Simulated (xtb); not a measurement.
**doublet [InBN3H7]+ at 3 levels**

We compute a comparison of 3 runs (GFN2-xTB, GFN0-xTB, GFN1-xTB) of doublet [InBN3H7]+. 

The calculation is run with xtb 6.7.1.

10 further runs of the same task are left out: 10 set aside as unsound or not needed.

## Step 1: The system as given

The species is [InBN3H7]+ (12 atoms), meant as a doublet with charge +1. SMILES of the parent species: `B[NH][In]([NH2])[NH2]`. Geometry: a GFN2-xTB relaxation, a rough one for these elements and not checked as a minimum. That shape belongs to the parent species and isn't relaxed for this state.

Bond lengths: B1–N2 1.383 Å, N2–In3 2.083 Å, In3–N4 2.060 Å, In3–N5 2.060 Å, B1–H6 1.177 Å, B1–H7 1.176 Å, N2–H8 1.012 Å, N4–H9 1.016 Å, N4–H10 1.015 Å, N5–H11 1.017 Å, N5–H12 1.016 Å. Some angles: B1–N2–In3 129.5°, N2–In3–N4 116.2°, N2–In3–N5 123.3°, N4–In3–N5 120.6°, B1–N2–H8 118.3°, In3–N2–H8 112.2°, N2–B1–H6 119.0°, N2–B1–H7 119.6°, In3–N4–H9 113.3°, In3–N4–H10 109.9°.

## Step 2: Energy and gradient at GFN2-xTB (run 1)

File .CHRG:

```
1
```

File .UHF:

```
1
```

File mol.xyz:

```xyz
12
BH7InN3
B     -2.16362     1.20167    -0.22110
N     -1.48223     0.01089    -0.04833
In     0.56745    -0.33506     0.08069
N      1.16165    -2.30682     0.02316
N      1.96091     1.17519     0.22718
H     -1.55188     2.20386    -0.29970
H     -3.33813     1.19496    -0.28588
H     -2.01799    -0.84622     0.00315
H      0.51047    -2.93643     0.48310
H      2.05281    -2.41373     0.49783
H      2.74642     0.99334    -0.39239
H      1.55415     2.05835    -0.06771
```

Launch:

```sh
$ xtb mol.xyz --gfn2 --grad > mol.out 2> xtb.err
```

The log of the run:

```text
* xtb version 6.7.1
[...]
          :  # basis functions                  33          :
[...]
          :  # electrons                        27          :
[...]
          :  Hamiltonian                  GFN2-xTB          :
[...]
          :  net charge                          1          :
          :  unpaired electrons                  1          :
[...]
   *** convergence criteria satisfied after 21 iterations ***
[...]
         ::                     SUMMARY                     ::
         :::::::::::::::::::::::::::::::::::::::::::::::::::::
         :: total energy             -14.288903259933 Eh    ::
         :: gradient norm              0.051706945179 Eh/a0 ::
         :: HOMO-LUMO gap              2.969581975641 eV    ::
         ::.................................................::
         :: SCC energy               -14.435021926709 Eh    ::
         :: -> isotropic ES            0.123858445238 Eh    ::
         :: -> anisotropic ES         -0.007725384037 Eh    ::
         :: -> anisotropic XC          0.011356990964 Eh    ::
         :: -> dispersion             -0.005033164742 Eh    ::
         :: repulsion energy           0.146118666776 Eh    ::
         :: add. restraining           0.000000000000 Eh    ::
         :: total charge               1.000000000000 e     ::
         :::::::::::::::::::::::::::::::::::::::::::::::::::::
[...]
        14        1.1079           -0.5803808             -15.7930 (HOMO)
        15                         -0.4712506             -12.8234 (LUMO)
[...]
          | TOTAL ENERGY              -14.288903259933 Eh   |
          | GRADIENT NORM               0.051706945179 Eh/α |
          | HOMO-LUMO GAP               2.969581975641 eV   |
           -------------------------------------------------
[...]
```

Standard error:

```text
normal termination of xtb
```

It took 0.029 s on 1 thread of AMD EPYC 9R45 (Zen 5), shared host.

## Step 3: Energy and forces at GFN0-xTB (run 2)

File input.inp:

```
$chrg 1
$spin 1
$end
```

File coord:

```
$coord
     -4.088649237763      2.270827192179     -0.417818446155  b
     -2.801008753704      0.020579117497     -0.091330463603  n
      1.072325089419     -0.633171635317      0.152482000996  in
      2.195200352672     -4.359258018809      0.043766057046  n
      3.705582855040      2.220787244399      0.429307980992  n
     -2.932628178284      4.164691817018     -0.566350919550  h
     -6.308151468397      2.258147129883     -0.540234904508  h
     -3.813448422234     -1.599124041181      0.005952637293  h
      0.964648494838     -5.549048484135      0.912926690807  h
      3.879248685893     -4.561288638793      0.940762356622  h
      5.189981623195      1.877140548636     -0.741509634042  h
      2.936917856587      3.889717768623     -0.127953355898  h
$end
```

Launch:

```sh
$ xtb -I input.inp --json --gfn0 --grad -- coord > run.log
```

The log of the run:

```text
* xtb version 6.7.1
[...]
          :  # basis functions                  40          :
[...]
          :  # electrons                        27          :
[...]
 Zeroth order Hamiltonian       ...        0 min,  0.000 sec ( 14.070%)
[...]
         ::                     SUMMARY                     ::
         :::::::::::::::::::::::::::::::::::::::::::::::::::::
         :: total energy             -13.507868572461 Eh    ::
         :: gradient norm              0.017014500899 Eh/a0 ::
         :: HOMO-LUMO gap              3.045883611126 eV    ::
         ::.................................................::
         :: H0 energy                -14.822776182862 Eh    ::
         :: repulsion energy           0.164586117575 Eh    ::
         :: electrostat energy         1.160557109454 Eh    ::
         :: -> Gsolv                   0.000000000000 Eh    ::
         ::    -> Gsasa                0.000000000000 Eh    ::
         ::    -> Gshift               0.000000000000 Eh    ::
         :: dispersion energy         -0.002353600321 Eh    ::
         :: short-range corr.         -0.007882016307 Eh    ::
         :: add. restraining           0.000000000000 Eh    ::
         :: total charge               1.000000000000 e     ::
         :::::::::::::::::::::::::::::::::::::::::::::::::::::
[...]
        14        1.1139           -0.4431437             -12.0586 (HOMO)
        15                         -0.3312096              -9.0127 (LUMO)
[...]
          | TOTAL ENERGY              -13.507868572461 Eh   |
          | GRADIENT NORM               0.017014500899 Eh/α |
          | HOMO-LUMO GAP               3.045883611126 eV   |
           -------------------------------------------------
[...]
```

Standard error:

```text
normal termination of xtb
```

It took 0.025 s on 1 thread of AMD EPYC 9R45 (Zen 5), shared host.

## Step 4: Energy and gradient at GFN1-xTB (run 3)

File start.xyz:

```xyz
12
start
B     -2.163620     1.201670    -0.221100
N     -1.482230     0.010890    -0.048330
In     0.567450    -0.335060     0.080690
N      1.161650    -2.306820     0.023160
N      1.960910     1.175190     0.227180
H     -1.551880     2.203860    -0.299700
H     -3.338130     1.194960    -0.285880
H     -2.017990    -0.846220     0.003150
H      0.510470    -2.936430     0.483100
H      2.052810    -2.413730     0.497830
H      2.746420     0.993340    -0.392390
H      1.554150     2.058350    -0.067710
```

Launch:

```sh
$ xtb start.xyz --grad --gfn 1 --chrg 1 -u 1 --parallel 1 > start.out
```

The log of the run:

```text
* xtb version 6.7.1
[...]
          :  # basis functions                  40          :
[...]
          :  # electrons                        27          :
[...]
          :  Hamiltonian                  GFN1-xTB          :
[...]
          :  net charge                          1          :
          :  unpaired electrons                  1          :
[...]
   *** convergence criteria satisfied after 17 iterations ***
[...]
         ::                     SUMMARY                     ::
         :::::::::::::::::::::::::::::::::::::::::::::::::::::
         :: total energy             -15.775284343710 Eh    ::
         :: gradient norm              0.040186851287 Eh/a0 ::
         :: HOMO-LUMO gap              4.123988857616 eV    ::
         ::.................................................::
         :: SCC energy               -15.929424304731 Eh    ::
         :: -> electrostatic           0.107857077511 Eh    ::
         :: repulsion energy           0.157608343832 Eh    ::
         :: dispersion energy         -0.003468382810 Eh    ::
         :: halogen bond corr.         0.000000000000 Eh    ::
         :: add. restraining           0.000000000000 Eh    ::
         :: total charge               1.000000000395 e     ::
         :::::::::::::::::::::::::::::::::::::::::::::::::::::
[...]
        14        1.2796           -0.5727959             -15.5866 (HOMO)
        15                         -0.4212421             -11.4626 (LUMO)
[...]
          | TOTAL ENERGY              -15.775284343710 Eh   |
          | GRADIENT NORM               0.040186851287 Eh/α |
          | HOMO-LUMO GAP               4.123988857616 eV   |
           -------------------------------------------------
[...]
```

Standard error:

```text
normal termination of xtb
```

Run time: 0.029 s. Hardware: 1 thread of AMD EPYC 9R45 (Zen 5), shared host.

## Step 5: The series

| run | level | energy (Eh) | HOMO energy (eV) | LUMO energy (eV) | dispersion energy (kJ/mol) | wall time |
| --- | --- | --- | --- | --- | --- | --- |
| 1 | GFN2-xTB | -14.288903 | -15.79 | -12.82 | -13.21 | 0.029 s |
| 2 | GFN0-xTB | -13.507869 | -12.06 | -9.01 | -6.18 | 0.025 s |
| 3 | GFN1-xTB | -15.775284 | -15.59 | -11.46 | -9.11 | 0.029 s |

## Step 6: Outcome

```
                          quantity         value
               run 3: total energy  -15.77528 Eh
run 3: HOMO energy (partly filled)     -15.59 eV
                run 3: LUMO energy     -11.46 eV
          run 3: dispersion energy  -9.11 kJ/mol
   run 3: largest force on an atom    1.485 eV/Å
```

**Reading.** Force-field and semi-empirical energies have zeros of their own, so their totals don't compare. All runs together took 0.083 s, the longest 0.029 s.
